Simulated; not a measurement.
# Zr3TiO8: the cell at several levels of theory, part 3 of 3

The system is Zr3TiO8, tetragonal host, a generated structure that needn't be the ground state.

Plane waves. Earlier steps stand in the parts before.

### Step 4. PBEsol: cell and atoms

The cell of step 2 is the starting point.

input.yaml reads:

```yaml
crystal:
  lattice:
    - [3.5670203199, 0.0, 0.0]
    - [0.0, 7.1508994637, 0.0]
    - [0.0, 0.0, 5.3129703114]
  atoms:
    - { symbol: Ti, position: [0.5, 0.0, 0.4903049111] }
    - { symbol: Zr, position: [0.0, 0.7486665406, 0.0010874406] }
    - { symbol: O, position: [0.5, 0.7622087135, 0.3243822015] }
    - { symbol: O, position: [0.0, 0.0, 0.1652223435] }
    - { symbol: O, position: [0.0, 0.0, 0.6485091205] }
    - { symbol: O, position: [0.5, 0.7481743134, 0.8134256304] }
    - { symbol: Zr, position: [0.5, 0.5, 0.509521115] }
    - { symbol: Zr, position: [0.0, 0.2513334594, 0.0010874406] }
    - { symbol: O, position: [0.5, 0.2377912865, 0.3243822015] }
    - { symbol: O, position: [0.0, 0.5, 0.206504934] }
    - { symbol: O, position: [0.0, 0.5, 0.7021470308] }
    - { symbol: O, position: [0.5, 0.2518256866, 0.8134256304] }
kpoints:
  mp_grid: { grid: [6, 4, 4] }
hamiltonian:
  xc: pbesol
scf:
  occupations: { method: fermi_dirac, width: 0.02 }
relax:
  f_tol: 0.005
  cell: {}
```

The log of the run:

```text
Engine: dft, x86_64-unknown-linux-gnu
Pseudopotentials: kind: paw
Pseudopotential: Ti, paw, valence charge 12, recommended cutoff 420 eV (normal), Ti.paw
Pseudopotential: Zr, paw, valence charge 12, recommended cutoff 420 eV (normal), Zr.paw
Pseudopotential: O, paw, valence charge 6, recommended cutoff 420 eV (normal), O.paw
Functional definition: PBEsol
  exchange = pbesol_x
  correlation = pbesol_c
Crystal: 12 atoms, lattice volume = 135.520 Å³
Basis set: ecut = 420 eV, 2621 PW (Γ), exchange–correlation on 48×96×72 points (8 copies of the dense FFT grid, shifted against one another)
Bands: 60, of which v1, the nominal top of the filled ones, is band 48 counted from 1 (47 counted from 0)
Symmetry: 4 space group operations
Space group: Pmm2 (ITA 25), of the structure as read, at distance tolerance 5.1e-5 Å
k-points: 36 of 96 (time reversal used)
Non-local potential: Ti, projectors of the file, l = 0: 3, l = 1: 2, l = 2: 3, l = 3: 1
Non-local potential: Zr, projectors of the file, l = 0: 3, l = 1: 2, l = 2: 2, l = 3: 2
Non-local potential: O, projectors of the file, l = 0: 2, l = 1: 2, l = 2: 1
PAW form: soft (Blöchl's): semilocal exchange-correlation on the pseudo side does not see the compensation charge
PAW frozen core: Ti, regenerated for the run's functional, and the local potential with it (the file was generated under x = pbe(κ = 0.804, μ = 0.2195149727645171), c = pbe(β = 0.06672455060314922))
PAW frozen core: Zr, regenerated for the run's functional, and the local potential with it (the file was generated under x = pbe(κ = 0.804, μ = 0.2195149727645171), c = pbe(β = 0.06672455060314922))
PAW frozen core: O, regenerated for the run's functional, and the local potential with it (the file was generated under x = pbe(κ = 0.804, μ = 0.2195149727645171), c = pbe(β = 0.06672455060314922))
PAW one-centre angular grid: Ti, 590 points (default); XC on 64 Gauss nodes
PAW one-centre angular grid: Zr, 590 points (default); XC on 64 Gauss nodes
PAW one-centre angular grid: O, 110 points (default); XC on 64 Gauss nodes
Initial density: superposition of atomic densities (neutral atoms: chi_scale 0, normalization atom), corrected by the library's trained network
Initial wavefunctions: pseudopotential atomic-orbital guess
Functional: x = pbesol(κ = 0.804, μ = 0.12345679012345678), c = pbesol(β = 0.046)
SCF iter   1: F=—  HF=-19366.212610 eV  |F-HF|=—  |Δ(HF+E_count)|=         —  Δρ=1.79e-2  dr2=3.60e-1  ethr=1.77e-3  ⟨swp⟩=5.4  Hψ=8068  notcnv=0  defer=38
preconditioner: auto → Resta (q_TF=auto, 2.576 Å⁻¹)  ε∞=4.8  [insulator: Δε(μ)=2.487 eV  Ē_g=14.760 eV  σ=0.020 eV  W_gap=1.00  n_scr=42 (ndim 8)  ℏωp=28.9 eV  f_vac=0.018  D(μ)=0.00/eV (n_scr^D=0)  ε∞_Penn≈4.8]
SCF iter   2: F=—  HF=-19366.140324 eV  |F-HF|=—  |Δ(HF+E_count)|=   7.23e-2  Δρ=7.04e-3  dr2=6.21e-2  ethr=3.75e-4  ⟨swp⟩=2.0  Hψ=3767  notcnv=0  defer=249
SCF iter   3: F=—  HF=-19366.130370 eV  |F-HF|=—  |Δ(HF+E_count)|=   9.95e-3  Δρ=2.28e-3  dr2=5.52e-3  ethr=6.46e-5  ⟨swp⟩=2.2  Hψ=3688  notcnv=0  defer=249
SCF iter   4: F=—  HF=-19366.129996 eV  |F-HF|=—  |Δ(HF+E_count)|=   3.74e-4  Δρ=1.16e-3  dr2=1.34e-3  ethr=5.75e-6  ⟨swp⟩=2.0  Hψ=2942  notcnv=0  defer=249
SCF iter   5: F=—  HF=-19366.129748 eV  |F-HF|=—  |Δ(HF+E_count)|=   2.48e-4  Δρ=3.69e-4  dr2=1.67e-4  ethr=1.39e-6  ⟨swp⟩=2.1  Hψ=2816  notcnv=0  defer=249
SCF iter   6: F=—  HF=-19366.129843 eV  |F-HF|=—  |Δ(HF+E_count)|=   9.54e-5  Δρ=1.34e-4  dr2=2.28e-5  ethr=1.74e-7  ⟨swp⟩=2.0  Hψ=2882  notcnv=0  defer=249
SCF iter   7: F=—  HF=-19366.130141 eV  |F-HF|=—  |Δ(HF+E_count)|=   2.97e-4  Δρ=9.28e-5  dr2=1.04e-5  ethr=2.37e-8  ⟨swp⟩=2.0  Hψ=3286  notcnv=0  defer=249
SCF iter   8: F=—  HF=-19366.130140 eV  |F-HF|=—  |Δ(HF+E_count)|=   7.00e-7  Δρ=2.32e-5  dr2=5.97e-7  ethr=1.09e-8  ⟨swp⟩=2.0  Hψ=3019  notcnv=0  defer=249
SCF iter   9: F=—  HF=-19366.130141 eV  |F-HF|=—  |Δ(HF+E_count)|=   6.04e-7  Δρ=1.16e-5  dr2=1.55e-7  ethr=1.04e-10  ⟨swp⟩=4.0  Hψ=6896  notcnv=0
SCF iter  10: F=-19366.130141 eV  HF=-19366.130141 eV  |F-HF|=5.69e-9  |Δ(HF+E_count)|=   9.58e-9  Δρ=3.98e-6  dr2=1.82e-8  ethr=1.04e-10  ⟨swp⟩=4.0  Hψ=6638  notcnv=0
SCF 1 converged in 10 iterations: F = -19366.130141 eV  dr2 = 1.82e-8
relax step   1: F+E_penalty+E_count = -19366.13014066 eV  Δ(F+E_penalty+E_count) = +0.000e0 eV  max|allowed force component| = 5.946e-2 eV/Å  Δτ_max = 0.0000 Å  P = -6.785 GPa  Ω = 135.520 Å³  (10 SCF iters, dr2 threshold 1.00e-7 eV, accepted)
Crystal: 12 atoms, lattice volume = 129.930 Å³
Basis set: ecut = 420 eV, 2545 PW (Γ), exchange–correlation on 48×96×72 points (8 copies of the dense FFT grid, shifted against one another)
Initial density: handed on by an earlier stage of this run
Initial wavefunctions: those handed on with the density
iter 1 solved again at ethr=6.89e-5 eV; its pass at ethr=3.10e-3 eV (dr2=6.62e-2 eV) is discarded
SCF iter   1: F=—  HF=-19366.272407 eV  |F-HF|=—  |Δ(HF+E_count)|=         —  Δρ=7.28e-3  dr2=6.61e-2  ethr=6.89e-5  ⟨swp⟩=2.3  Hψ=8866  notcnv=0  defer=1
preconditioner: auto → Resta (q_TF=auto, 2.594 Å⁻¹)  ε∞=4.8  [insulator: Δε(μ)=2.774 eV  Ē_g=15.097 eV  σ=0.020 eV  W_gap=1.00  n_scr=42 (ndim 8)  ℏωp=29.5 eV  f_vac=0.008  D(μ)=0.00/eV (n_scr^D=0)  ε∞_Penn≈4.8]
SCF iter   2: F=—  HF=-19366.260567 eV  |F-HF|=—  |Δ(HF+E_count)|=   1.18e-2  Δρ=2.79e-3  dr2=1.38e-2  ethr=6.89e-5  ⟨swp⟩=2.2  Hψ=3379  notcnv=0
SCF iter   3: F=—  HF=-19366.258593 eV  |F-HF|=—  |Δ(HF+E_count)|=   1.97e-3  Δρ=8.81e-4  dr2=1.65e-3  ethr=1.44e-5  ⟨swp⟩=2.6  Hψ=2629  notcnv=0
SCF iter   4: F=—  HF=-19366.258633 eV  |F-HF|=—  |Δ(HF+E_count)|=   4.05e-5  Δρ=2.19e-4  dr2=6.26e-5  ethr=1.72e-6  ⟨swp⟩=2.4  Hψ=3170  notcnv=0
SCF iter   5: F=—  HF=-19366.258498 eV  |F-HF|=—  |Δ(HF+E_count)|=   1.35e-4  Δρ=8.15e-5  dr2=7.44e-6  ethr=6.52e-8  ⟨swp⟩=2.0  Hψ=3058  notcnv=0
SCF iter   6: F=-19366.258500 eV  HF=-19366.258500 eV  |F-HF|=1.84e-7  |Δ(HF+E_count)|=   2.14e-6  Δρ=2.58e-5  dr2=7.86e-7  ethr=1.25e-9  ⟨swp⟩=4.8  Hψ=7057  notcnv=0
SCF 2 converged in 6 iterations: F = -19366.258500 eV  dr2 = 7.86e-7
relax step   2: F+E_penalty+E_count = -19366.25849983 eV  Δ(F+E_penalty+E_count) = -1.284e-1 eV  max|allowed force component| = 3.082e-1 eV/Å  Δτ_max = 0.0285 Å  P = +1.657 GPa  Ω = 129.930 Å³  energy of the carried Pulay correction = +2.826e-2 eV  (6 SCF iters, dr2 threshold 1.20e-6 eV, accepted)
Crystal: 12 atoms, lattice volume = 130.388 Å³
Basis set: ecut = 420 eV, 2553 PW (Γ), exchange–correlation on 48×96×72 points (8 copies of the dense FFT grid, shifted against one another)
iter 1 solved again at ethr=3.59e-6 eV; its pass at ethr=3.10e-3 eV (dr2=3.45e-3 eV) is discarded
SCF iter   1: F=—  HF=-19366.266259 eV  |F-HF|=—  |Δ(HF+E_count)|=         —  Δρ=1.57e-3  dr2=3.26e-3  ethr=3.59e-6  ⟨swp⟩=3.6  Hψ=8826  notcnv=0
preconditioner: auto → Resta (q_TF=auto, 2.593 Å⁻¹)  ε∞=4.8  [insulator: Δε(μ)=2.731 eV  Ē_g=15.020 eV  σ=0.020 eV  W_gap=1.00  n_scr=42 (ndim 8)  ℏωp=29.4 eV  f_vac=0.013  D(μ)=0.00/eV (n_scr^D=0)  ε∞_Penn≈4.8]
SCF iter   2: F=—  HF=-19366.265990 eV  |F-HF|=—  |Δ(HF+E_count)|=   2.69e-4  Δρ=7.81e-4  dr2=5.40e-4  ethr=3.39e-6  ⟨swp⟩=2.0  Hψ=3065  notcnv=0
SCF iter   3: F=—  HF=-19366.266042 eV  |F-HF|=—  |Δ(HF+E_count)|=   5.19e-5  Δρ=4.12e-4  dr2=1.94e-4  ethr=5.63e-7  ⟨swp⟩=2.0  Hψ=3284  notcnv=0
SCF iter   4: F=—  HF=-19366.266025 eV  |F-HF|=—  |Δ(HF+E_count)|=   1.73e-5  Δρ=1.73e-4  dr2=3.88e-5  ethr=2.02e-7  ⟨swp⟩=2.0  Hψ=3075  notcnv=0
SCF iter   5: F=—  HF=-19366.266021 eV  |F-HF|=—  |Δ(HF+E_count)|=   4.42e-6  Δρ=5.88e-5  dr2=4.11e-6  ethr=4.04e-8  ⟨swp⟩=2.0  Hψ=3007  notcnv=0
SCF iter   6: F=-19366.266021 eV  HF=-19366.266021 eV  |F-HF|=5.87e-8  |Δ(HF+E_count)|=   2.06e-7  Δρ=2.05e-5  dr2=4.76e-7  ethr=1.25e-9  ⟨swp⟩=4.0  Hψ=6622  notcnv=0
SCF 3 converged in 6 iterations: F = -19366.266021 eV  dr2 = 4.76e-7
relax step   3: F+E_penalty+E_count = -19366.26602090 eV  Δ(F+E_penalty+E_count) = -7.521e-3 eV  max|allowed force component| = 9.708e-2 eV/Å  Δτ_max = 0.0209 Å  P = +0.477 GPa  Ω = 130.388 Å³  energy of the carried Pulay correction = +2.590e-2 eV  (6 SCF iters, dr2 threshold 1.20e-6 eV, accepted)
[... from here on, the SCF cycles and remarks between the steps are left out ...]
relax step   4: F+E_penalty+E_count = -19366.27075401 eV  Δ(F+E_penalty+E_count) = -4.733e-3 eV  max|allowed force component| = 7.319e-2 eV/Å  Δτ_max = 0.0111 Å  P = -0.121 GPa  Ω = 130.414 Å³  energy of the carried Pulay correction = +2.576e-2 eV  (5 SCF iters, dr2 threshold 1.20e-6 eV, accepted)
relax step   5: F+E_penalty+E_count = -19366.27541454 eV  Δ(F+E_penalty+E_count) = -4.661e-3 eV  max|allowed force component| = 3.580e-2 eV/Å  Δτ_max = 0.0171 Å  P = -0.133 GPa  Ω = 130.024 Å³  energy of the carried Pulay correction = +2.777e-2 eV  (7 SCF iters, dr2 threshold 3.35e-7 eV, accepted)
relax step   6: F+E_penalty+E_count = -19366.27632203 eV  Δ(F+E_penalty+E_count) = -9.075e-4 eV  max|allowed force component| = 1.419e-2 eV/Å  Δτ_max = 0.0056 Å  P = -0.001 GPa  Ω = 129.883 Å³  energy of the carried Pulay correction = +2.850e-2 eV  (6 SCF iters, dr2 threshold 9.28e-8 eV, accepted)
relax step   7: F+E_penalty+E_count = -19366.27637153 eV  Δ(F+E_penalty+E_count) = -4.950e-5 eV  max|allowed force component| = 1.106e-2 eV/Å  Δτ_max = 0.0014 Å  P = +0.005 GPa  Ω = 129.878 Å³  energy of the carried Pulay correction = +2.853e-2 eV  (6 SCF iters, dr2 threshold 1.26e-8 eV, accepted)
relax step   8: F+E_penalty+E_count = -19366.27636648 eV  Δ(F+E_penalty+E_count) = +5.051e-6 eV  max|allowed force component| = 4.495e-3 eV/Å  Δτ_max = 0.0004 Å  P = -0.001 GPa  Ω = 129.881 Å³  energy of the carried Pulay correction = +2.851e-2 eV  (5 SCF iters, dr2 threshold 8.53e-9 eV, accepted)
relax step   9: F+E_penalty+E_count = -19366.25404157 eV  Δ(F+E_penalty+E_count) = +2.232e-2 eV  max|allowed force component| = 4.927e-3 eV/Å  Δτ_max = 0.0000 Å  P = -0.313 GPa  Ω = 129.881 Å³  stress off target by 3.76e-1 GPa  SCF on the basis re-selected at this cell (its energy is not comparable with the rows above)  (8 SCF iters)
relax step  10: F+E_penalty+E_count = -19366.25586722 eV  Δ(F+E_penalty+E_count) = -1.826e-3 eV  max|allowed force component| = 1.353e-2 eV/Å  Δτ_max = 0.0037 Å  P = +0.091 GPa  Ω = 129.581 Å³  energy of the carried Pulay correction = +1.553e-3 eV  (6 SCF iters, dr2 threshold 3.53e-7 eV, accepted)
relax step  11: F+E_penalty+E_count = -19366.25571498 eV  Δ(F+E_penalty+E_count) = +1.522e-4 eV  max|allowed force component| = 3.345e-3 eV/Å  Δτ_max = 0.0014 Å  P = +0.002 GPa  Ω = 129.615 Å³  energy of the carried Pulay correction = +1.376e-3 eV  (5 SCF iters, dr2 threshold 3.45e-8 eV, accepted)
iter 1 solved again at ethr=2.32e-8 eV; its pass at ethr=3.10e-3 eV (dr2=2.23e-5 eV) is discarded
SCF iter   1: F=—  HF=-19366.254125 eV  |F-HF|=—  |Δ(HF+E_count)|=         —  Δρ=2.01e-5  dr2=8.19e-8  ethr=2.32e-8  ⟨swp⟩=3.8  Hψ=14932  notcnv=0
SCF iter   2: F=—  HF=-19366.254378 eV  |F-HF|=—  |Δ(HF+E_count)|=   2.52e-4  Δρ=9.70e-6  dr2=2.55e-8  ethr=8.53e-11  ⟨swp⟩=2.1  Hψ=3891  notcnv=0
SCF iter   3: F=—  HF=-19366.254378 eV  |F-HF|=—  |Δ(HF+E_count)|=   2.02e-8  Δρ=4.44e-6  dr2=8.02e-9  ethr=2.66e-11  ⟨swp⟩=2.1  Hψ=2975  notcnv=0
SCF iter   4: F=—  HF=-19366.254378 eV  |F-HF|=—  |Δ(HF+E_count)|=   4.42e-9  Δρ=1.17e-6  dr2=1.58e-9  ethr=8.36e-12  ⟨swp⟩=2.0  Hψ=3758  notcnv=0
SCF iter   5: F=—  HF=-19366.254378 eV  |F-HF|=—  |Δ(HF+E_count)|=  8.73e-11  Δρ=3.55e-7  dr2=1.21e-10  ethr=1.65e-12  ⟨swp⟩=2.0  Hψ=3000  notcnv=0
SCF iter   6: F=-19366.254378 eV  HF=-19366.254378 eV  |F-HF|=0.00e0  |Δ(HF+E_count)|=    0.00e0  Δρ=1.41e-7  dr2=2.76e-11  ethr=1.00e-12  ⟨swp⟩=4.3  Hψ=6399  notcnv=0
SCF 12 converged in 6 iterations: F = -19366.254378 eV  dr2 = 2.76e-11
relax step  12: F+E_penalty+E_count = -19366.25437764 eV  Δ(F+E_penalty+E_count) = +1.337e-3 eV  max|allowed force component| = 3.334e-3 eV/Å  Δτ_max = 0.0000 Å  P = -0.009 GPa  Ω = 129.615 Å³  stress off target by 1.30e-2 GPa  SCF on the basis re-selected at this cell (its energy is not comparable with the rows above)  (6 SCF iters)
basis re-selected at this cell: Δ(F+E_penalty+E_count) = +1.337e-3 eV, ΔP = -0.011 GPa vs the last step (what re-selecting the basis moved, of the pressure what is left beyond the Pulay correction that the steps carried, after the strain that the cell walked since its last selection, with what the two solves' SCF thresholds leave and, on support functions, any second-order correction that the steps lacked; it is no measure of the basis error at this ecutwfc). This SCF's stress stands 1.30e-2 GPa from its target on what of the cell is left free (relax.cell.stress_tol is 5.00e-2 GPa) and its largest allowed force component is 3.33e-3 eV/Å (relax.f_tol is 5.00e-3 eV/Å): within both
SCF converged after 6 iterations
Free energy (F): -19366.254378 eV
Harris-Foulkes:  -19366.254378 eV  (|F-HF|=0.00e0)
Internal energy: -19366.254378 eV  (E = F + TS)
E sigma→0 (E₀):  -19366.254378 eV
Fermi energy:    12.425147 eV
--- Per-component energies (eV) ---
  E_band       = -375.924205
  E_kinetic    = 2683.387060
  E_local      = -4906.590035  (includes V_loc(G=0)·N_el)
  E_nonlocal   = 622.444761
  E_hartree    = 1684.184696
  E_xc         = -1169.808542
  E_vxc        = -1452.253720  (∫ρ·V_xc dr)
  E_paw        = -10935.137252  (= ΣΔE_a)
  E_vpaw       = -691.301682  (= ΣTr[D̂ρ^β])
  E_aug_tail   = 0.019991  (compensation charges beyond the density's cutoff)
  E_ewald      = -7345.673905
  E_core_change = 0.918849  (= ΣΔE_core)
  E_smearing   = -0.000000  (= −TS)
  E_closure    = -0.000000  (closes the sum)
  Σ components = -19366.254378   (vs F -19366.254378, Δ=0.00e0)
--- Forces (eV/Å), atoms counted from 1 ---
  atom   1  Ti    -0.00000000    -0.00000000     0.00333370
  atom   2  Zr    -0.00000000    -0.00138291    -0.00003014
  atom   3  O     -0.00000000     0.00128537    -0.00010531
  atom   4  O      0.00000000     0.00000000    -0.00113250
  atom   5  O     -0.00000000     0.00000000     0.00097931
  atom   6  O      0.00000000    -0.00059256    -0.00078288
  atom   7  Zr     0.00000000    -0.00000000    -0.00107457
  atom   8  Zr    -0.00000000     0.00138291    -0.00003014
  atom   9  O     -0.00000000    -0.00128537    -0.00010531
  atom  10  O      0.00000000     0.00000000    -0.00078198
  atom  11  O     -0.00000000     0.00000000     0.00051162
  atom  12  O      0.00000000     0.00059256    -0.00078288
  max |Σ_I F_I| component: 1.08e-6 eV/Å
--- Stress (GPa, compression-positive) ---
       -0.007458      -0.000000       0.000000
       -0.000000      -0.006026       0.000000
        0.000000       0.000000      -0.013014
  P = ⅓ Tr σ = -0.0088 GPa (-0.088 kbar)
--- Band table (eV; the first three rows and the last of 36) ---
  k-point 0: bands = ["-45.3370", "-36.4641", "-36.1941", "-36.1736", "-21.7174", "-21.6976", "-21.5789", "-14.9700", "-14.8403", "-14.7065", "-14.5081", "-14.4604", "-14.3778", "-14.2487", "-14.2352", "-14.2262", "-6.8087", "-5.6260", "-5.5657", "-5.2658", "-4.9350", "-4.8887", "-4.8886", "-4.4115", "5.8414", "6.0601", "6.1818", "6.3230", "6.4737", "6.6511", "7.7822", "7.8219", "7.8270", "7.9244", "8.2762", "8.4602", "8.5856", "8.7384", "9.3105", "9.3305", "9.4097", "9.6081", "9.8360", "10.5087", "10.6737", "10.7891", "10.8654", "10.9276", "13.8476", "14.0687", "15.1130", "15.1530", "15.4076", "15.9523", "16.0591", "16.1517", "16.2555", "16.2976", "16.6205", "17.6440"]
  k-point 1: bands = ["-45.3370", "-36.4632", "-36.1951", "-36.1736", "-21.7174", "-21.6978", "-21.5789", "-15.0061", "-14.7666", "-14.7500", "-14.5014", "-14.4442", "-14.3926", "-14.2510", "-14.2421", "-14.2260", "-6.5562", "-5.7216", "-5.6150", "-5.2781", "-5.2062", "-4.8567", "-4.7942", "-4.4501", "6.2535", "6.3739", "6.4636", "6.5869", "6.6832", "6.8842", "7.4624", "7.5067", "7.6813", "7.8177", "7.9460", "8.3344", "8.9681", "9.0491", "9.1860", "9.2113", "9.2360", "9.7885", "9.8375", "9.8534", "10.3769", "10.4941", "10.8245", "10.8727", "13.8412", "14.0315", "15.1211", "15.3016", "15.4126", "15.6909", "15.9260", "16.0149", "16.1565", "16.5041", "16.7554", "17.8306"]
  k-point 2: bands = ["-45.3369", "-36.4622", "-36.1961", "-36.1736", "-21.7174", "-21.6980", "-21.5788", "-15.0243", "-14.8102", "-14.6118", "-14.5761", "-14.4944", "-14.3392", "-14.2551", "-14.2495", "-14.2258", "-5.9476", "-5.9329", "-5.7946", "-5.6603", "-5.0436", "-4.9351", "-4.8286", "-4.4217", "6.7638", "6.7754", "6.8123", "6.8284", "7.0482", "7.2709", "7.3062", "7.4743", "7.5254", "7.6551", "8.0265", "8.0890", "8.2979", "8.5070", "8.8898", "9.0548", "9.2508", "9.5307", "9.9901", "10.1278", "10.1440", "10.1692", "10.8600", "10.9075", "13.8190", "14.0028", "15.0744", "15.3966", "15.5265", "15.5862", "15.6138", "15.9386", "16.2397", "16.5687", "16.8156", "18.0200"]
  k-point 35: bands = ["-45.3320", "-36.4401", "-36.1631", "-36.1618", "-21.7016", "-21.6942", "-21.6906", "-15.1121", "-14.9404", "-14.8107", "-14.6706", "-14.6052", "-14.5163", "-14.5078", "-14.3418", "-14.3203", "-5.5665", "-5.5106", "-5.3995", "-5.0231", "-4.8667", "-4.8577", "-4.6836", "-4.5634", "6.4850", "6.6049", "6.7262", "6.8544", "7.0848", "7.2383", "7.3290", "7.4555", "7.5551", "7.7539", "7.8322", "8.0272", "9.1679", "9.1980", "9.3552", "9.4297", "9.6144", "9.7416", "9.7463", "9.7839", "9.8980", "10.2397", "10.3387", "10.3535", "13.9082", "14.4277", "14.7171", "15.0601", "15.7404", "15.9123", "16.0031", "16.0620", "16.3561", "16.3653", "16.8602", "17.4783"]
--- Relaxed structure (10 steps of the walk, 10 accepted, 2 SCFs on fresh bases) ---
  F+E_penalty+E_count = -19366.25437764 eV   max|allowed force component| = 3.334e-3 eV/Å   (the final SCF, on the basis selected at the relaxed cell)
  cell:  # Å, volume = 129.6149 Å³
    - [3.532794950471475, 4.0092773633933015e-18, 6.185715256516876e-33]
    - [8.037503792105523e-18, 7.074721165739354, -2.6812250997587567e-33]
    - [9.213438266471533e-33, -1.9920947603181696e-33, 5.1859381380911245]
  atoms:
    - { symbol: Ti, position: [0.5, 3.3482218701663986e-20, 0.49168408470076386] }
    - { symbol: Zr, position: [-2.058456213252382e-19, 0.750516261953888, 0.00044334771479227487] }
    - { symbol: O, position: [0.5, 0.7614756010494327, 0.31618652218556165] }
    - { symbol: O, position: [1.7125803876902292e-34, 3.348221870166399e-20, 0.18038628696849784] }
    - { symbol: O, position: [-1.898180232661581e-34, 3.348221870166409e-20, 0.6599199126202208] }
    - { symbol: O, position: [0.5, 0.7520946298036814, 0.8044911609218711] }
    - { symbol: Zr, position: [0.5, 0.5, 0.507569270303236] }
    - { symbol: Zr, position: [2.0584562132523877e-19, 0.24948373804611185, 0.00044334771479227487] }
    - { symbol: O, position: [0.5, 0.23852439895056748, 0.31618652218556165] }
    - { symbol: O, position: [-1.6224393074389198e-34, 0.5, 0.20990618266940636] }
    - { symbol: O, position: [-8.842428504979478e-34, 0.5, 0.7082922009934253] }
    - { symbol: O, position: [0.5, 0.24790537019631867, 0.8044911609218711] }
```

It took 19 s on 1 × NVIDIA H100 80GB HBM3 with 2 threads of AMD EPYC 7R13 (Zen 3), shared host; peak host memory 1.2 GiB.

Ionic steps:

```
step  energy change (meV/atom)  largest force (eV/Å)  pressure (GPa)  volume (Å³/atom)
   1                       0.0                0.0595           -6.79            11.293
   2                     -10.7                0.3082            1.66            10.828
   3                     -11.3                0.0971            0.48            10.866
   4                     -11.7                0.0732           -0.12            10.868
   5                     -12.1                0.0358           -0.13            10.835
   6                     -12.2                0.0142            0.00            10.824
   7                     -12.2                0.0111            0.01            10.823
   8                     -12.2                0.0045            0.00            10.823
   9                     -10.3                0.0049           -0.31            10.823
  10                     -10.5                0.0135            0.09            10.798
  11                     -10.5                0.0033            0.00            10.801
  12                     -10.4                0.0033           -0.01            10.801
```

Steps 9, 12 solve the same cell on a plane-wave basis chosen anew, so the energy can jump there without a move.

The table lists every geometry solved, with passes on a fresh basis, whose energies don't compare exactly with the rows above.

```
                       before   after   change
                a (Å)   3.567   3.533  -0.96 %
                b (Å)   7.151   7.075  -1.07 %
                c (Å)   5.313   5.186  -2.39 %
     volume (Å³/atom)  11.293  10.801  -4.36 %
shortest distance (Å)   1.915   1.917  +0.10 %
          space group    Pmm2    Pmm2     same
```

### Step 5. The cells side by side

What follows sums up all 3 parts.

| level | a (Å) | b (Å) | c (Å) | volume (Å³/atom) | space group | SCF geometries |
| --- | --- | --- | --- | --- | --- | --- |
| PBE | 3.567 | 7.151 | 5.313 | 11.293 | Pmm2 | 16 |
| r2SCAN | 3.549 | 7.100 | 5.243 | 11.010 | Pmm2 | 9 |
| PBEsol | 3.533 | 7.075 | 5.186 | 10.801 | Pmm2 | 12 |

In words: From the start to the first minimum the volume moved by +6.7 %. The volume runs from PBEsol (least) to PBE (most), a spread of 4.6 %, or 1.5 % in length if all axes shared it alike.
